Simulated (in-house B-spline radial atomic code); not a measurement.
**Os²³⁺: excited configurations in jj coupling**

Wanted: excitation energies of Os²³⁺ as differences of total energies (ΔSCF).

Method: Dirac-Hartree-Fock, average of configuration, Fermi nucleus, basis-set limit. Code: in-house B-spline radial atomic code version 1.

## (1) The system

* element: osmium (Z = 76)
* charge: +23
* electrons: 53
* configuration: 1s2 2s2 2p6 3s2 3p6 3d10 4s2 4p6 4d10 4f-6 4f+1
* Hamiltonian: Dirac-Coulomb
* nucleus: Fermi, rms radius 5.413 fm

In configurations, a minus sign after the shell means j = l − 1/2 and a plus sign j = l + 1/2; the count of electrons follows.

The run's settings:

```ini
Z = 76
electrons = 53.0
configuration = 1s2 2s2 2p6 3s2 3p6 3d10 4s2 4p6 4d10 4f-6 4f+1
hamiltonian = dirac
method = hf
spin_polarised = False
nucleus = fermi
rms_radius = 5.4126
mass_number = 192
atomic_mass = 191.961478765
speed_of_light = 137.035999084
```

The reference is known from an earlier run: -17049.520779 hartree in all. Up to eight levels, counted from the top:

```csv
orbital,occupation,energy (eV),<r> (bohr)
3d5/2,6,-2676.34,0.1774
4s1/2,2,-1322.51,0.4207
4p1/2,2,-1215.31,0.4222
4p3/2,4,-1121.30,0.4495
4d3/2,4,-946.66,0.4508
4d5/2,6,-915.57,0.4609
4f5/2,6,-699.16,0.4523
4f7/2,1,-690.55,0.4575
```

## (2) Configuration 1s2 2s2 2p6 3s2 3p6 3d10 4s2 4p6 4d10 4f-4 4f+2 8g+1

The settings differ from step 1 so:

```diff
@@ -2,3 +2,3 @@
 electrons = 53.0
-configuration = 1s2 2s2 2p6 3s2 3p6 3d10 4s2 4p6 4d10 4f-6 4f+1
+configuration = 1s2 2s2 2p6 3s2 3p6 3d10 4s2 4p6 4d10 4f-4 4f+2 8g+1
 hamiltonian = dirac
```

Main fields of the result record, rounded:

```text
{
  "status": "converged",
  "scf [iteration, energy, orbital gradient]": [
    [1, -16931.7370561, 3.96],
    [2, -17016.3787938, 1.23],
    [3, -17026.9407436, 0.429],
    [4, -17028.1778386, 0.147],
    [5, -17028.3087435, 0.0476],
    [6, -17028.3282505, 0.0026],
    [7, -17028.328284, 0.000107],
    [8, -17028.328284, 4.33e-06],
    [9, -17028.328284, 2.2e-07]
  ],
  "energy [hartree]": {"total": -17028.328284, "kinetic": 19344.0111456, "nuclear": -41265.9362596, "coulomb": 5197.01385852, "exact_exchange": -303.417028515},
  "breit [hartree]": {"gaunt": 21.05821, "retardation": -2.227736, "frequency_dependence": -0.3824731},
  "qed [hartree]": {"self_energy": 15.51637, "uehling": -3.002119, "wichmann_kroll": 0.1240471},
  "recoil [hartree]": 0.03012009,
  "total_with_corrections [hartree]": -16997.2118661,
  "orbitals [hartree, bohr; first row names the columns]": [
    ["name", "occ", "eps", "<r>"],
    ["1s1/2", 2.0, -2758.7378, 0.017734],
    ["2s1/2", 2.0, -507.39311, 0.074224],
    ["2p1/2", 2.0, -485.89548, 0.061391],
    ["2p3/2", 4.0, -429.52973, 0.069542],
    ["3s1/2", 2.0, -140.63894, 0.19265],
    ["3p1/2", 2.0, -131.13074, 0.18309],
    ["3p3/2", 4.0, -118.54014, 0.19775],
    ["3d3/2", 4.0, -102.89106, 0.17309],
    ["3d5/2", 6.0, -100.07381, 0.17736],
    ["4s1/2", 2.0, -50.000576, 0.41885],
    ["4p1/2", 2.0, -45.963874, 0.42012],
    ["4p3/2", 4.0, -42.594611, 0.4468],
    ["4d3/2", 4.0, -35.953165, 0.44753],
    ["4d5/2", 6.0, -35.067921, 0.4567],
    ["4f5/2", 4.0, -27.021762, 0.44563],
    ["4f7/2", 2.0, -26.794935, 0.44997],
    ["8g9/2", 1.0, -4.6482201, 3.4351]
  ],
  "sum_r [bohr^k]": {"-1": 543.0081, "1": 17.99688, "2": 19.59015},
  "energy_minus_base [hartree]": 21.1924947,
  "energy_minus_base_with_corrections [hartree]": 21.1816323
}
```

Wall time 1.1 s (1 thread, shared host).

energy_minus_base is the energy less that of the reference run.

## (3) Run with 1s2 2s2 2p6 3s2 3p6 3d10 4s2 4p6 4d10 4f-1 4f+6

The settings differ from step 2 so:

```diff
@@ -2,3 +2,3 @@
 electrons = 53.0
-configuration = 1s2 2s2 2p6 3s2 3p6 3d10 4s2 4p6 4d10 4f-4 4f+2 8g+1
+configuration = 1s2 2s2 2p6 3s2 3p6 3d10 4s2 4p6 4d10 4f-1 4f+6
 hamiltonian = dirac
```

Results of the run:

```text
{
  "status": "converged",
  "scf [iteration, energy, orbital gradient]": [
    [1, -16951.6650355, 3.92],
    [2, -17034.8603333, 1.3],
    [3, -17047.185532, 0.438],
    [4, -17048.5424696, 0.142],
    [5, -17048.6716163, 0.0497],
    [6, -17048.6940948, 0.00303],
    [7, -17048.6941375, 0.000171],
    [8, -17048.6941376, 9.43e-06],
    [9, -17048.6941376, 4.23e-07]
  ],
  "energy [hartree]": {"total": -17048.6941376, "kinetic": 19362.7445806, "nuclear": -41380.8234299, "coulomb": 5275.74113404, "exact_exchange": -306.356422268},
  "breit [hartree]": {"gaunt": 21.03932, "retardation": -2.227886, "frequency_dependence": -0.3824088},
  "qed [hartree]": {"self_energy": 15.51634, "uehling": -3.001896, "wichmann_kroll": 0.1240378},
  "recoil [hartree]": 0.03010981,
  "total_with_corrections [hartree]": -17017.5965172,
  "orbitals [hartree, bohr; first row names the columns]": [
    ["name", "occ", "eps", "<r>"],
    ["1s1/2", 2.0, -2757.2147, 0.017734],
    ["2s1/2", 2.0, -505.82733, 0.074221],
    ["2p1/2", 2.0, -484.33588, 0.061386],
    ["2p3/2", 4.0, -427.96935, 0.069539],
    ["3s1/2", 2.0, -139.04009, 0.19269],
    ["3p1/2", 2.0, -129.42532, 0.18301],
    ["3p3/2", 4.0, -117.0118, 0.1979],
    ["3d3/2", 4.0, -101.10916, 0.17281],
    ["3d5/2", 6.0, -98.618962, 0.17769],
    ["4s1/2", 2.0, -48.632683, 0.42056],
    ["4p1/2", 2.0, -44.416948, 0.42232],
    ["4p3/2", 4.0, -41.362892, 0.4491],
    ["4d3/2", 4.0, -34.300532, 0.45191],
    ["4d5/2", 6.0, -34.0109, 0.4596],
    ["4f5/2", 1.0, -25.551654, 0.45297],
    ["4f7/2", 6.0, -25.529612, 0.45613]
  ],
  "sum_r [bohr^k]": {"-1": 544.5198, "1": 15.1224, "2": 6.540658},
  "energy_minus_base [hartree]": 0.826641139,
  "energy_minus_base_with_corrections [hartree]": 0.796981205
}
```

It took 0.66 s on 1 thread, shared host.

## (4) 1s2 2s2 2p6 3s2 3p6 3d10 4s2 4p6 4d10 4f-3 4f+4

The settings differ from step 3 so:

```diff
@@ -2,3 +2,3 @@
 electrons = 53.0
-configuration = 1s2 2s2 2p6 3s2 3p6 3d10 4s2 4p6 4d10 4f-1 4f+6
+configuration = 1s2 2s2 2p6 3s2 3p6 3d10 4s2 4p6 4d10 4f-3 4f+4
 hamiltonian = dirac
```

Results of the run:

```text
{
  "status": "converged",
  "scf [iteration, energy, orbital gradient]": [
    [1, -16951.7703611, 3.92],
    [2, -17034.5663135, 1.3],
    [3, -17047.3073154, 0.431],
    [4, -17048.6987394, 0.139],
    [5, -17048.826681, 0.0503],
    [6, -17048.8503575, 0.00314],
    [7, -17048.8504077, 0.000164],
    [8, -17048.8504078, 7.44e-06],
    [9, -17048.8504078, 3.42e-07]
  ],
  "energy [hartree]": {"total": -17048.8504078, "kinetic": 19363.4119703, "nuclear": -41382.6320045, "coulomb": 5275.25100062, "exact_exchange": -304.881374147},
  "breit [hartree]": {"gaunt": 21.04757, "retardation": -2.227848, "frequency_dependence": -0.382309},
  "qed [hartree]": {"self_energy": 15.51523, "uehling": -3.001882, "wichmann_kroll": 0.1240372},
  "recoil [hartree]": 0.03010859,
  "total_with_corrections [hartree]": -17017.7454942,
  "orbitals [hartree, bohr; first row names the columns]": [
    ["name", "occ", "eps", "<r>"],
    ["1s1/2", 2.0, -2757.1903, 0.017734],
    ["2s1/2", 2.0, -505.80097, 0.074221],
    ["2p1/2", 2.0, -484.31168, 0.061387],
    ["2p3/2", 4.0, -427.94165, 0.069539],
    ["3s1/2", 2.0, -139.0177, 0.1927],
    ["3p1/2", 2.0, -129.46527, 0.18309],
    ["3p3/2", 4.0, -116.95348, 0.19786],
    ["3d3/2", 4.0, -101.19674, 0.17302],
    ["3d5/2", 6.0, -98.518476, 0.17756],
    ["4s1/2", 2.0, -48.623658, 0.42061],
    ["4p1/2", 2.0, -44.518426, 0.42227],
    ["4p3/2", 4.0, -41.303784, 0.44924],
    ["4d3/2", 4.0, -34.499304, 0.45143],
    ["4d5/2", 6.0, -33.868366, 0.46009],
    ["4f5/2", 3.0, -25.61198, 0.45267],
    ["4f7/2", 4.0, -25.472005, 0.45662]
  ],
  "sum_r [bohr^k]": {"-1": 544.5436, "1": 15.11873, "2": 6.537304},
  "energy_minus_base [hartree]": 0.670370954,
  "energy_minus_base_with_corrections [hartree]": 0.648004181
}
```

Run time: 0.66 s. Hardware: 1 thread, shared host.

## (5) Energies above the reference

| net move | configuration | energy above the reference (eV) | with Breit, QED, recoil (eV) | largest <r> (bohr) |
| --- | --- | --- | --- | --- |
| 3×4f5/2 → 3×4f7/2 | 1s2 2s2 2p6 3s2 3p6 3d10 4s2 4p6 4d10 4f-3 4f+4 | 18.242 | 17.633 | 0.460 |
| 5×4f5/2 → 5×4f7/2 | 1s2 2s2 2p6 3s2 3p6 3d10 4s2 4p6 4d10 4f-1 4f+6 | 22.494 | 21.687 | 0.460 |
| 2×4f5/2 → 4f7/2, 8g9/2 | 1s2 2s2 2p6 3s2 3p6 3d10 4s2 4p6 4d10 4f-4 4f+2 8g+1 | 576.68 | 576.38 | 3.44 |

At the bottom stands 3×4f5/2 → 3×4f7/2 (18.242 eV), at the top 2×4f5/2 → 4f7/2, 8g9/2 (576.68 eV). These are averages over configurations, without correlation, not spectroscopic levels.
